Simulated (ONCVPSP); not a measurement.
# Pseudopotential generation for Ge: ONCV, PBE

Task: generate the file, and judge it by its errors in other configurations, its logarithmic derivatives, its ghosts and its cutoff.

Program: ONCVPSP 4.0.1.1 (patched build). Reference atom: PBE, scalar-relativistic, spherical and spin-unpolarised. All values are calculated.

## Step 1: Settings

The settings as typed:

```json
{
  "element": "germanium (Ge, Z = 32)",
  "type": "optimised norm-conserving Vanderbilt (ONCV)",
  "frozen core": "[Ar]",
  "valence charge": "14",
  "reference configuration": "3d10 4s1.75 4p2.25",
  "partial waves": "4s: rc 1.90 bohr, ncon 5, nbas 9, qcut 4.4 1/bohr, 2 projectors, debl 2.4 Ha; 4p: rc 1.70 bohr, ncon 3, nbas 6, qcut 4.1 1/bohr, 3 projectors, debl 0.4 Ha; 3d: rc 1.25 bohr, ncon 3, nbas 7, qcut 11.1 1/bohr, 2 projectors, debl 0.8 Ha",
  "local potential": "polynomial inside 0.85 bohr (lpopt 3, dvloc0 3 Ha)",
  "core correction": "not asked for"
}
```

## Step 2: The generation run

Contents of Ge.dat:

```
# ATOM AND REFERENCE CONFIGURATION
# atsym  z   nc   nv     iexc    psfile
  Ge 32.00    5    3        4      upf
#
#   n    l    f
    1    0    2.00
    2    0    2.00
    2    1    6.00
    3    0    2.00
    3    1    6.00
    3    2   10.00
    4    0    1.75
    4    1    2.25
#
# PSEUDOPOTENTIAL AND OPTIMIZATION
# lmax
    2
#
#   l,   rc,      ep,       ncon, nbas, qcut
    0    1.90    0.00    5    9    4.40
    1    1.70    0.00    3    6    4.10
    2    1.25    0.00    3    7   11.10
#
# LOCAL POTENTIAL
# lloc, lpopt,  rc(5),   dvloc0
    4    3    0.85    3.00
#
# VANDERBILT-KLEINMAN-BYLANDER PROJECTORs
# l, nproj, debl
    0    2    2.40
    1    3    0.40
    2    2    0.80
#
# MODEL CORE CHARGE
# icmod, fcfact, rcfact
    0    0.00    0.00
#
# LOG DERIVATIVE ANALYSIS
# epsh1, epsh2, depsh
   -3.00    5.00    0.02
#
# OUTPUT GRID
# rlmax, drl
    6.00    0.01
#
# TEST CONFIGURATIONS
# ncnf
    4
# nvcnf
#   n    l    f
    3
    3    2   10.00
    4    0    2.00
    4    1    2.00
#
    3
    3    2   10.00
    4    0    2.00
    4    1    1.00
#
    3
    3    2   10.00
    4    0    2.00
    4    1    0.00
#
    3
    3    2   10.00
    4    0    1.00
    4    1    3.00
#
```

Started as:

```
$ oncvpsp.x < Ge.dat > Ge.out
```

Output in Ge.out (without the consistency checks and plot data):

```text
ONCVPSP  (Optimized Norm-Conservinng Vanderbilt PSeudopotential)
scalar-relativistic version 4.0.1.1, modified

#   n    l    f        energy (Ha)
    1    0    2.00    -4.0283287E+02
    2    0    2.00    -5.0428961E+01
    2    1    6.00    -4.4068291E+01
    3    0    2.00    -6.2088912E+00
    3    1    6.00    -4.2658939E+00
    3    2   10.00    -1.0936218E+00
    4    0    1.75    -4.4030782E-01
    4    1    2.25    -1.4974021E-01

Reference configufation results
  iterations    27
  all-electron total energy (Ha)   -2.09876084D+03

Begin loop to  construct optimized pseudo wave functions
and semi-local pseudopoentials for all angular momenta

   Wellstate for l =  0  n =  6
     eigenvalue =   1.9597
     asymptotic potential =   2.4597
     half-point radius =  3.9067

Calculating optimized projector #   1

 for l=   0

    Fraction of norm inside rc  0.453967
    Optimizing pswf for qcut=   4.39 a_B^-1,  ecut=   9.64 Ha
    Residual kinetic energy error=  4.00D-04 Ha

    Energy error per electron        Cutoff
         Ha          eV             Ha
         0.01000     0.27211        5.97
         0.00100     0.02721        8.65
         0.00010     0.00272       20.76
         0.00001     0.00027       55.77

Calculating optimized projector #   2

 for l=   0

    Fraction of norm inside rc  0.107858
    Optimizing pswf for qcut=   4.39 a_B^-1,  ecut=   9.64 Ha
    Residual kinetic energy error=  1.26D-03 Ha

    Energy error per electron        Cutoff
         Ha          eV             Ha
         0.01000     0.27211        7.40
         0.00100     0.02721        9.96
         0.00010     0.00272       23.83
         0.00001     0.00027       53.74

   Wellstate for l =  1  n =  5
     eigenvalue =   0.2503
     asymptotic potential =   0.7503
     half-point radius =  7.6944

   Wellstate for l =  1  n =  6
     eigenvalue =   0.6503
     asymptotic potential =   1.1503
     half-point radius =  7.8417

Calculating optimized projector #   1

 for l=   1

    Fraction of norm inside rc  0.149183
    Optimizing pswf for qcut=   4.11 a_B^-1,  ecut=   8.43 Ha
    Residual kinetic energy error=  3.03D-04 Ha

    Energy error per electron        Cutoff
         Ha          eV             Ha
         0.01000     0.27211        1.88
         0.00100     0.02721        6.56
         0.00010     0.00272       13.83
         0.00001     0.00027       33.29

Calculating optimized projector #   2

 for l=   1

    Fraction of norm inside rc  0.078893
    Optimizing pswf for qcut=   4.11 a_B^-1,  ecut=   8.43 Ha
    Residual kinetic energy error=  3.25D-04 Ha

    Energy error per electron        Cutoff
         Ha          eV             Ha
         0.01000     0.27211        1.90
         0.00100     0.02721        6.10
         0.00010     0.00272       26.98
         0.00001     0.00027       56.50

Calculating optimized projector #   3

 for l=   1

    Fraction of norm inside rc  0.072621
    Optimizing pswf for qcut=   4.11 a_B^-1,  ecut=   8.43 Ha
    Residual kinetic energy error=  4.79D-04 Ha

    Energy error per electron        Cutoff
         Ha          eV             Ha
         0.01000     0.27211        2.30
         0.00100     0.02721        6.77
         0.00010     0.00272       41.87
         0.00001     0.00027       81.13

WARNING wellstate: negative energy specified for n= 4 l=  2
WARNING scattering state with energy  0.25000000
WARNING will be used for the first projector

   Wellstate for l =  2  n =  4
     eigenvalue =   0.2500
     asymptotic potential =   0.7500
     half-point radius =  6.0512

Calculating optimized projector #   1

 for l=   2

    Fraction of norm inside rc  0.901863
    Optimizing pswf for qcut=  11.11 a_B^-1,  ecut=  61.72 Ha
    Residual kinetic energy error=  9.38D-05 Ha

    Energy error per electron        Cutoff
         Ha          eV             Ha
         0.01000     0.27211       48.07
         0.00100     0.02721       55.01
         0.00010     0.00272       62.76
         0.00001     0.00027      178.02

Calculating optimized projector #   2

 for l=   2

    Fraction of norm inside rc  0.019738
    Optimizing pswf for qcut=  11.11 a_B^-1,  ecut=  61.72 Ha
    Residual kinetic energy error=  1.37D-05 Ha

    Energy error per electron        Cutoff
         Ha          eV             Ha
         0.01000     0.27211       37.17
         0.00100     0.02721       47.96
         0.00010     0.00272       55.91
         0.00001     0.00027       64.36

Construct Vanderbilt / Kleinmman-Bylander projectors

B matrix Hermiticity error, ll=   0
   1   2   -1.4277E-04

  Orthonormal projector coefficients  9.5366E+00  8.1711E-01

B matrix Hermiticity error, ll=   1
   1   2    1.0136E-05
   1   3   -2.0743E-05
   2   3    8.0073E-06

  Orthonormal projector coefficients -4.3024E+01  6.6337E+00  1.6121E+00

B matrix Hermiticity error, ll=   2
   1   2    1.0264E-04

  Orthonormal projector coefficients -1.1157E+01 -3.7106E+00

Pseudoatom total energy  -86.843841

Diagnostic tests using Vanderbilt-Kleinman-Bylander pseudopotentials
  1 or more projectors used as specified by nproj input data

   l    rcore       rmatch      e in        delta e   norm test  slope test

   0   1.9083862   1.9663290  -0.4403078  -0.0000025   1.0000195   1.0000313
   0   1.9083862   1.9663290   1.9596922   0.0000102   1.0001236   1.0001236

   1   1.7033529   1.7550704  -0.1497402   0.0000036   1.0000030   0.9999736
   1   1.7033529   1.7550704   0.2502598   0.0001427   0.9999627   0.9999627
   1   1.7033529   1.7550704   0.6502598   0.0002609   0.9999972   0.9999972

   2   1.2554737   1.2935926  -1.0936218  -0.0001139   1.0001121   1.0000797
   2   1.2554737   1.2935926   0.2500000   0.0000170   1.0003652   1.0003652

 Testing for bound ghosts
   n   l    E NL Schr. Eq   E Basis Diag.   E Cutoff

   1   0       -0.440310       -0.438052     95.39

       1                       -3.508369     75.77  WARNING - GHOST(-)
   2   1       -0.149737       -0.116005     75.77

   3   2       -1.093736       -1.093332    164.35

 Testing for highly-localized positive-energy ghosts
       l    <radius>/rc     E Basis Diag.   E Cutoff

       0        0.202118        0.826120     95.39  WARNING - GHOST(+)

Test configuration 0

   n   l     f        eae           eps        diff
   1   0  2.0000 -402.83286882
   2   0  2.0000  -50.42896074
   2   1  6.0000  -44.06829062
   3   0  2.0000   -6.20889122
   3   1  6.0000   -4.26589390
   3   2 10.0000   -1.09362178   -1.09373571   -1.14D-04
   4   0  1.7500   -0.44030782   -0.44031036   -2.54D-06
   4   1  2.2500   -0.14974021   -0.14973666    3.55D-06

    Total energies and differences
      AE_ref= -2.09876084D+03  AE_tst= -2.09876084D+03  dif=  0.00D+00
      PS_ref= -8.68438410D+01  PS_tst= -8.68438410D+01  dif= -8.53D-14
      PSP excitation error=  8.53D-14

Test configuration 1

   n   l     f        eae           eps        diff
   1   0  2.0000 -402.81570560
   2   0  2.0000  -50.41248757
   2   1  6.0000  -44.05181077
   3   0  2.0000   -6.19192659
   3   1  6.0000   -4.24897334
   3   2 10.0000   -1.07715362   -1.07720911   -5.55D-05
   4   0  2.0000   -0.43112376   -0.43114849   -2.47D-05
   4   1  2.0000   -0.14315416   -0.14315379    3.76D-07

    Total energies and differences
      AE_ref= -2.09876084D+03  AE_tst= -2.09883316D+03  dif= -7.23D-02
      PS_ref= -8.68438410D+01  PS_tst= -8.69161646D+01  dif= -7.23D-02
      PSP excitation error=  1.07D-05

Test configuration 2

   n   l     f        eae           eps        diff
   1   0  2.0000 -403.15060002
   2   0  2.0000  -50.74465659
   2   1  6.0000  -44.38432619
   3   0  2.0000   -6.52362329
   3   1  6.0000   -4.58069972
   3   2 10.0000   -1.40818962   -1.40706080    1.13D-03
   4   0  2.0000   -0.72980429   -0.72978704    1.72D-05
   4   1  1.0000   -0.41315242   -0.41313526    1.72D-05

    Total energies and differences
      AE_ref= -2.09876084D+03  AE_tst= -2.09855959D+03  dif=  2.01D-01
      PS_ref= -8.68438410D+01  PS_tst= -8.66425596D+01  dif=  2.01D-01
      PSP excitation error= -2.41D-05

Test configuration 3

   n   l     f        eae           eps        diff
   1   0  2.0000 -403.55957955
   2   0  2.0000  -51.14734444
   2   1  6.0000  -44.78776752
   3   0  2.0000   -6.92516083
   3   1  6.0000   -4.98220147
   3   2 10.0000   -1.80786425   -1.80440632    3.46D-03
   4   0  2.0000   -1.07491036   -1.07447993    4.30D-04

    Total energies and differences
      AE_ref= -2.09876084D+03  AE_tst= -2.09799220D+03  dif=  7.69D-01
      PS_ref= -8.68438410D+01  PS_tst= -8.60752342D+01  dif=  7.69D-01
      PSP excitation error=  3.36D-05

Test configuration 4

   n   l     f        eae           eps        diff
   1   0  2.0000 -402.88231889
   2   0  2.0000  -50.47638987
   2   1  6.0000  -44.11572528
   3   0  2.0000   -6.25782971
   3   1  6.0000   -4.31469004
   3   2 10.0000   -1.14104686   -1.14137099   -3.24D-04
   4   0  1.0000   -0.46624101   -0.46615939    8.16D-05
   4   1  3.0000   -0.16843102   -0.16841148    1.95D-05

    Total energies and differences
      AE_ref= -2.09876084D+03  AE_tst= -2.09854017D+03  dif=  2.21D-01
      PS_ref= -8.68438410D+01  PS_tst= -8.66231719D+01  dif=  2.21D-01
      PSP excitation error=  1.47D-06
```

Wall time 5.2 s (1 thread of Neoverse-N1, shared host).

The projector energies used in the d channel were -1.094, 0.250 Ha; the program set a typed value aside.

All-electron and pseudo partial waves u(r) = r·R(r), from the program's wave files:

| r (bohr) | 3d AE | 3d PS |
| --- | --- | --- |
| 0.095 | 0.1494 | 0.0171 |
| 0.190 | 0.5315 | 0.1237 |
| 0.285 | 0.8721 | 0.3570 |
| 0.380 | 1.0738 | 0.6802 |
| 0.475 | 1.1489 | 1.0021 |
| 0.570 | 1.1367 | 1.2275 |
| 0.665 | 1.0742 | 1.3026 |
| 0.760 | 0.9875 | 1.2363 |
| 0.855 | 0.8920 | 1.0811 |
| 0.950 | 0.7965 | 0.9018 |
| 1.045 | 0.7057 | 0.7452 |
| 1.140 | 0.6219 | 0.6289 |
| 1.235 | 0.5460 | 0.5459 |
| 1.330 | 0.4780 | 0.4780 |
| 1.425 | 0.4178 | 0.4177 |
| 1.520 | 0.3647 | 0.3646 |
| 1.615 | 0.3180 | 0.3179 |
| 1.710 | 0.2771 | 0.2770 |
| 1.805 | 0.2413 | 0.2413 |
| 1.900 | 0.2101 | 0.2101 |
| 1.995 | 0.1828 | 0.1828 |
| 2.090 | 0.1590 | 0.1590 |
| 2.185 | 0.1383 | 0.1383 |
| 2.280 | 0.1202 | 0.1202 |
| 2.375 | 0.1045 | 0.1045 |
| 2.470 | 0.0908 | 0.0908 |

## Step 3: Transferability, from the output's test configurations

Excitation and ionisation energies from 3d10 4s1.75 4p2.25, with the error of the potential.

```csv
valence configuration,charge,ΔE all-electron (eV),error AE − PS (meV)
3d10 4s2 4p2,0,-1.968,+0.3
3d10 4s2 4p1,+1,5.476,-0.7
3d10 4s2 4p0,+2,20.916,+0.9
3d10 4s1 4p3,0,6.005,0.0
```

## Step 4: Scattering by logarithmic derivatives

Taken from the files of the generation run. The phase is arctan(r·R′/R) of the radial function R, unwrapped, with energies in Ha. A pole is an energy at which the radial function vanishes at the test radius. The pseudo phase is shifted by a multiple of π to meet the all-electron one at the reference energy. Levels narrower than the energy grid can be missing from the poles. The last column is the largest difference on the grid between −0.5 and +0.5 Ha.

| channel | radius (bohr) | reference (Ha) | poles AE | poles PS | window around the reference with phases within 0.05 rad (Ha) | largest difference near zero (rad) |
| --- | --- | --- | --- | --- | --- | --- |
| s | 1.93 | -0.44 | 1.22 | 0.82, 1.22 | below 0.8 | 0.000 |
| p | 1.72 | -0.15 | 3.09 | 3.09 | the whole range | 0.000 |
| d | 1.27 | -1.09 | -0.53 | -0.53 | the whole range | 0.000 |

Phases (rad) along the scan:

| E (Ha) | s AE | s PS | p AE | p PS |
| --- | --- | --- | --- | --- |
| -2.98 | 1.230 | 1.229 | 1.242 | 1.244 |
| -2.54 | 1.170 | 1.169 | 1.193 | 1.194 |
| -2.10 | 1.073 | 1.071 | 1.128 | 1.128 |
| -1.66 | 0.890 | 0.888 | 1.031 | 1.031 |
| -1.22 | 0.467 | 0.465 | 0.871 | 0.871 |
| -0.78 | -0.406 | -0.406 | 0.577 | 0.577 |
| -0.34 | -1.046 | -1.046 | 0.033 | 0.033 |
| 0.10 | -1.314 | -1.314 | -0.611 | -0.611 |
| 0.54 | -1.448 | -1.449 | -1.014 | -1.014 |
| 0.98 | -1.534 | -4.674 | -1.227 | -1.227 |
| 1.42 | -1.599 | -4.740 | -1.351 | -1.351 |
| 1.86 | -1.657 | -4.799 | -1.432 | -1.432 |
| 2.30 | -1.720 | -4.861 | -1.491 | -1.491 |
| 2.74 | -1.800 | -4.941 | -1.538 | -1.538 |
| 3.18 | -1.925 | -5.066 | -1.579 | -1.578 |
| 3.62 | -2.182 | -5.323 | -1.616 | -1.616 |
| 4.06 | -2.877 | -6.021 | -1.654 | -1.654 |
| 4.50 | -3.856 | -7.006 | -1.696 | -1.695 |
| 4.94 | -4.261 | -7.410 | -1.747 | -1.745 |

## Step 5: Convergence and ghost test

From the same output: the cutoffs (Ha) at which the residual kinetic energy of the hardest occupied pseudo-wave falls to 1 and 0.1 mHa per electron are 55 Ha and 63 Ha.

The program's own ghost test: GHOST(-) flagged for p at -95.5 eV; GHOST(+) flagged for s at 22.5 eV.

Cutoff (Ha) at which the first wave of each channel reaches a given error (Ha per electron):

| error | s | p | d |
| --- | --- | --- | --- |
| 1.0e-02 | 6.0 | 1.9 | 48.1 |
| 3.2e-03 | 7.3 | 2.9 | 51.7 |
| 1.0e-03 | 8.7 | 6.6 | 55.0 |
| 3.2e-04 | 10.0 | 8.4 | 58.1 |
| 1.0e-04 | 20.8 | 13.8 | 62.8 |
| 3.2e-05 | 47.4 | 26.7 | 125.4 |
| 1.0e-05 | 55.8 | 33.3 | 178.0 |

## Step 6: Outcome

| quantity | value |
| --- | --- |
| cutoffs for 1 and 0.1 mHa per electron, occupied waves | 55 Ha and 63 Ha |
| bound ghosts | p at -95.47 eV |
| GHOST(+) flags | s at 22 eV |
| largest test error (AE − PS) | +0.9 meV, for 3d10 4s2 4p0 |
| largest phase difference near zero energy, channels read | 0.000 rad |
| projector energies reset by the program | d: -1.094, 0.250 Ha |

**Reading.** It has a bound ghost (p), a state that the atom doesn't have, and that rules the file out. The worst unpolarised test, 3d10 4s2 4p0, is off by 0.9 meV on 20.9 eV; by total energies transferability rates as very good. Atomic tests can pass in spite of a ghost, since they solve only for the levels asked. It counts as hard, with 55 Ha needed at the looser tolerance. At the looser tolerance the 3d wave is the slowest; 4s needs 9 Ha. Near zero energy the phases of the channels with partial waves agree within 0.001 rad. The pseudo curves have a pole with no partner nearby in the atom's: s at 0.82 Ha. At positive energy that is a spurious or a displaced resonance. The program also flags highly localised states, GHOST(+) (s). All of this concerns the isolated atom, not yet a solid.
